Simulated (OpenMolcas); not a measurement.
# singlet C2H5AlF+: levels of theory compared

Aim: a comparison of 6 runs (HF/3-21G, B3LYP/6-31G*, PBE0/def2-SVP, MP2/def2-SVP, CCSD(T)/def2-SVP) of singlet C2H5AlF+. 

Program for the calculation: OpenMolcas 26.06.

1 further run of the same task is left out (set aside as unsound or not needed).

## 1. Starting point

C2H5AlF+: 9 atoms, total charge +1, spin state singlet. As SMILES of the parent species, `[CH2][Al]([CH3])[F]`. The shape is that of a PBE0-D4/def2-TZVP optimisation. This is one conformer, not always the lowest. That shape belongs to the parent species and isn't relaxed for this state.

Bond lengths: C1–Al2 1.918 Å, Al2–C3 1.939 Å, Al2–F4 1.657 Å, C1–H5 1.088 Å, C1–H6 1.089 Å, C3–H7 1.094 Å, C3–H8 1.094 Å, C3–H9 1.093 Å. Some angles: C1–Al2–C3 125.9°, C1–Al2–F4 116.2°, C3–Al2–F4 117.9°, Al2–C1–H5 124.0°, Al2–C1–H6 123.9°, Al2–C3–H7 111.0°, Al2–C3–H8 110.9°, Al2–C3–H9 112.4°, H5–C1–H6 112.2°, H7–C3–H8 106.5°.

## 2. A single-point energy at HF/3-21G (run 1)

Contents of test.input:

```
>>> EXPORT MOLCAS_PRINT=2
&GATEWAY
BasLib=$CurrDir
Coord
9
angstrom
C       -0.686400       1.587500      -0.820000
Al      -0.112800      -0.228700      -0.596500
C        0.607100      -1.002300       1.029300
F       -0.253200      -1.209400      -1.924700
H       -1.086800       1.989200      -1.748800
H       -0.649000       2.336800      -0.031000
H       -0.009300      -1.839800       1.370600
H        1.611200      -1.403400       0.860100
H        0.667900      -0.276300       1.843700
Basis=3-21G
Group=NoSym
&SEWARD
&SCF
Charge=1
Thresholds=1e-10 1e-07 1e-07 1e-05
PrOrbitals=1 1
```

The basis set 3-21G is read from a file made from the Basis Set Exchange's data (not shown).

On the command line:

```sh
$ export MOLCAS_MEM=1860
$ pymolcas test.input > test.log
```

The program printed:

```text
--- Start Module: gateway ---
[...]
--- Stop Module: gateway /rc=_RC_ALL_IS_WELL_ ---
--- Start Module: seward ---
[...]
      Basis functions           50
--- Stop Module: seward /rc=_RC_ALL_IS_WELL_ ---
--- Start Module: scf ---
[...]
       Convergence after  15 Iterations
[...]
::    Total SCF energy                               -417.4389007755
[...]
      Total spin, S                                     0.0000000000
[...]
      Total electronic charge=   38.000000
      Total            charge=    1.000000
[...]
      Dipole Moment (debye):
      Origin of the operator (angstrom)=   -0.1102   -0.2841   -0.6377
                   X= -1.8917E+00               Y=  8.5069E+00               Z=  1.5144E+00           Total=  8.8453E+00
      Center of Charge (angstrom)
[...]
--- Stop Module: scf /rc=_RC_ALL_IS_WELL_ ---
[...]
```

It took 2.2 s on 1 thread of Arm Neoverse V1, shared host; peak memory 0.38 GiB.

## 3. A single-point energy at B3LYP/6-31G(d) (spherical functions) (run 2)

Contents of calc.input:

```
* C2H5AlF Kohn-Sham DFT

&GATEWAY
 BASLIB = $CurrDir
 COORD
 9
 angstrom
 C       -0.686400       1.587500      -0.820000
 Al      -0.112800      -0.228700      -0.596500
 C        0.607100      -1.002300       1.029300
 F       -0.253200      -1.209400      -1.924700
 H       -1.086800       1.989200      -1.748800
 H       -0.649000       2.336800      -0.031000
 H       -0.009300      -1.839800       1.370600
 H        1.611200      -1.403400       0.860100
 H        0.667900      -0.276300       1.843700
 BASIS = 6-31Gs
 GROUP = NoSym

&SEWARD
 GRIDINPUT
 Grid=UltraFine
 End of Grid

&SCF
 CHARGE = 1
 KSDFT = B3LYP
 THRESHOLDS = 1e-10 1e-07 1e-07 1e-05
 PRORBITALS = 1 1
```

The basis set 6-31G* is read from a file made from the Basis Set Exchange's data (not shown).

On the command line:

```sh
$ export MOLCAS_MEM=1860
$ pymolcas calc.input > calc.log
```

The program printed:

```text
--- Start Module: gateway ---
[...]
--- Stop Module: gateway /rc=_RC_ALL_IS_WELL_ ---
--- Start Module: seward ---
[...]
      Basis functions           70
--- Stop Module: seward /rc=_RC_ALL_IS_WELL_ ---
[...]
--- Start Module: scf ---
[...]
       Convergence after  23 Iterations
[...]
::    Total KS-DFT energy                            -421.1676736273
[...]
      Total spin, S                                     0.0000000000
[...]
      Total electronic charge=   38.000000
      Total            charge=    1.000000
[...]
      Dipole Moment (debye):
      Origin of the operator (angstrom)=   -0.1102   -0.2841   -0.6377
                   X= -1.7081E+00               Y=  7.6350E+00               Z=  1.3282E+00           Total=  7.9357E+00
      Center of Charge (angstrom)
[...]
--- Stop Module: scf /rc=_RC_ALL_IS_WELL_ ---
[...]
```

It took 28 s on 1 thread of Arm Neoverse V1, shared host; peak memory 0.41 GiB.

## 4. A single-point energy at B3LYP/6-31G(d) (Cartesian functions) (run 3)

Contents of job.inp:

```
&GATEWAY
BasLib=$CurrDir
Coord
9
angstrom
C       -0.686400       1.587500      -0.820000
Al      -0.112800      -0.228700      -0.596500
C        0.607100      -1.002300       1.029300
F       -0.253200      -1.209400      -1.924700
H       -1.086800       1.989200      -1.748800
H       -0.649000       2.336800      -0.031000
H       -0.009300      -1.839800       1.370600
H        1.611200      -1.403400       0.860100
H        0.667900      -0.276300       1.843700
Basis=6-31Gs
Group=NoSym
&SEWARD
GridInput
Grid=UltraFine
End of Grid
&SCF
Charge=1
KSDFT=B3LYP
Thresholds=1e-10 1e-07 1e-07 1e-05
PrOrbitals=1 1
```

The basis set 6-31G* is read from a file made from the Basis Set Exchange's data (not shown).

On the command line:

```sh
$ export MOLCAS_MEM=1860
$ pymolcas job.inp > job.log
```

The program printed:

```text
--- Start Module: gateway ---
[...]
--- Stop Module: gateway /rc=_RC_ALL_IS_WELL_ ---
--- Start Module: seward ---
[...]
      Basis functions           74
--- Stop Module: seward /rc=_RC_ALL_IS_WELL_ ---
[...]
--- Start Module: scf ---
[...]
       Convergence after  26 Iterations
[...]
::    Total KS-DFT energy                            -421.1723027724
[...]
      Total spin, S                                     0.0000000000
[...]
      Total electronic charge=   38.000000
      Total            charge=    1.000000
[...]
      Dipole Moment (debye):
      Origin of the operator (angstrom)=   -0.1102   -0.2841   -0.6377
                   X= -1.7088E+00               Y=  7.6358E+00               Z=  1.3268E+00           Total=  7.9364E+00
      Center of Charge (angstrom)
[...]
--- Stop Module: scf /rc=_RC_ALL_IS_WELL_ ---
[...]
```

Wall time 33 s (1 thread of Arm Neoverse V1, shared host); peak memory 0.43 GiB.

Runs 4 to 5 aren't shown in full; the table further down has their settings and results.

## 5. A single-point energy at CCSD(T)/def2-SVP (run 6)

Contents of input.xyz:

```xyz
9

C     -0.686400     1.587500    -0.820000
Al    -0.112800    -0.228700    -0.596500
C      0.607100    -1.002300     1.029300
F     -0.253200    -1.209400    -1.924700
H     -1.086800     1.989200    -1.748800
H     -0.649000     2.336800    -0.031000
H     -0.009300    -1.839800     1.370600
H      1.611200    -1.403400     0.860100
H      0.667900    -0.276300     1.843700
```

Contents of test.inp:

```
* C2H5AlF CCSD(T)
&GATEWAY
BasLib=$CurrDir
Coord=input.xyz
Basis=def2-SVP
Group=NoSym
&SEWARD
&SCF
Charge=1
Thresholds=1e-10 1e-07 1e-07 1e-05
PrOrbitals=1 2
&RASSCF
FileOrb=$Project.ScfOrb
Spin=1
Nactel=0 0 0
Inactive=19
Ras2=0
OutOrbitals=Canonical
OrbListing=Nothing
&MOTRA
JobIph
Frozen=8
&CCSDT
CCT
Triples=2
Iterations=80
Accuracy=1e-08
Extrapolation=5 4
```

The basis set def2-SVP is read from a file made from the Basis Set Exchange's data (not shown).

On the command line:

```sh
$ export MOLCAS_MEM=1860
$ pymolcas test.inp > test.log
```

The program printed:

```text
--- Start Module: gateway ---
[...]
--- Stop Module: gateway /rc=_RC_ALL_IS_WELL_ ---
[...]
      Basis functions           85
[...]
       Convergence after  17 Iterations
[...]
::    Total SCF energy                               -419.5071468902
[...]
      Total spin, S                                     0.0000000000
[...]
      Number of active orbitals                  0
[...]
      Spin quantum number                      0.0
[...]
      Active orbitals                            0
[...]
      Number of CSFs                             1
[...]
      Number of root(s) required                 1
[...]
      Convergence after  4 iterations
[...]
      Natural orbitals and occupation numbers for root  1
      ************************************************************************************************************************
      *                                                    Final results                                                     *
      ************************************************************************************************************************
[...]
::    RASSCF root number  1 Total energy:   -419.50714689
[...]
      Total electronic charge=   38.000000
      Total            charge=    1.000000
[...]
      Dipole Moment (debye):
      Origin of the operator (angstrom)=   -0.1102   -0.2841   -0.6377
                   X= -1.9261E+00               Y=  8.5360E+00               Z=  1.4292E+00           Total=  8.8666E+00
      Center of Charge (angstrom)
[...]
--- Start Module: motra ---
[...]
      *** WARNING: Default frozen orbitals is overwritten by user input.
      *** Default values:   5
[...]
--- Stop Module: motra /rc=_RC_ALL_IS_WELL_ ---
[...]
--- Start Module: ccsdt ---
[...]
      Convergence after                    19  Iterations
      Total energy (diff) :    -420.03805302      -0.00000000
[...]
 METHOD                       : CCSD+T(CCSD)+<T3(1)WT1> = CCSD(T)
[...]
       CCSD     =      -420.0380530198199
[...]
--- Stop Module: ccsdt /rc=_RC_ALL_IS_WELL_ ---
[...]
```

It took 56 s on 1 thread of Arm Neoverse V1, shared host; peak memory 0.47 GiB.

## 6. Overview of the runs

| run | level | integration grid | Cartesian functions | energy (Eh) | HOMO energy (eV) | LUMO energy (eV) | HOMO–LUMO gap (eV) | wall time |
| --- | --- | --- | --- | --- | --- | --- | --- | --- |
| 1 | HF/3-21G | – | no | -417.438901 | -16.66 | -7.72 | 8.94 | 2.2 s |
| 2 | B3LYP/6-31G* (spherical functions) | UltraFine | no | -421.167674 | -13.23 | -12.47 | 0.76 | 28 s |
| 3 | B3LYP/6-31G* (Cartesian functions) | UltraFine | yes | -421.172303 | -13.23 | -12.47 | 0.76 | 33 s |
| 4 | PBE0/def2-SVP | UltraFine | no | -420.633029 | -13.59 | -12.40 | 1.19 | 36 s |
| 5 | MP2/def2-SVP | – | no | -419.994480 | -16.69 | -7.71 | 8.99 | 6.6 s |
| 6 | CCSD(T)/def2-SVP | – | no | -420.049070 | -16.69 | -7.71 | 8.99 | 56 s |

## 7. Summary of results

| quantity | value |
| --- | --- |
| run 6: total energy | -420.04907 Eh |
| run 6: HOMO energy (Hartree–Fock orbitals) | -16.69 eV |
| run 6: LUMO energy (Hartree–Fock orbitals) | -7.71 eV |
| run 6: HOMO–LUMO gap (Hartree–Fock orbitals) | 8.99 eV |
| run 6: correlation energy (8 core orbitals frozen) | -541.9 mEh |
| run 6: (T) correction | -11.02 mEh |

In words: Over runs 1, 2, 3, 4 the HOMO–LUMO gap runs from 0.76 eV (B3LYP/6-31G*) to 8.94 eV (HF/3-21G). The two ends differ in method and basis. Totals of different functionals can't be ranked against each other. All runs together took 2.7 min, the longest 56 s.
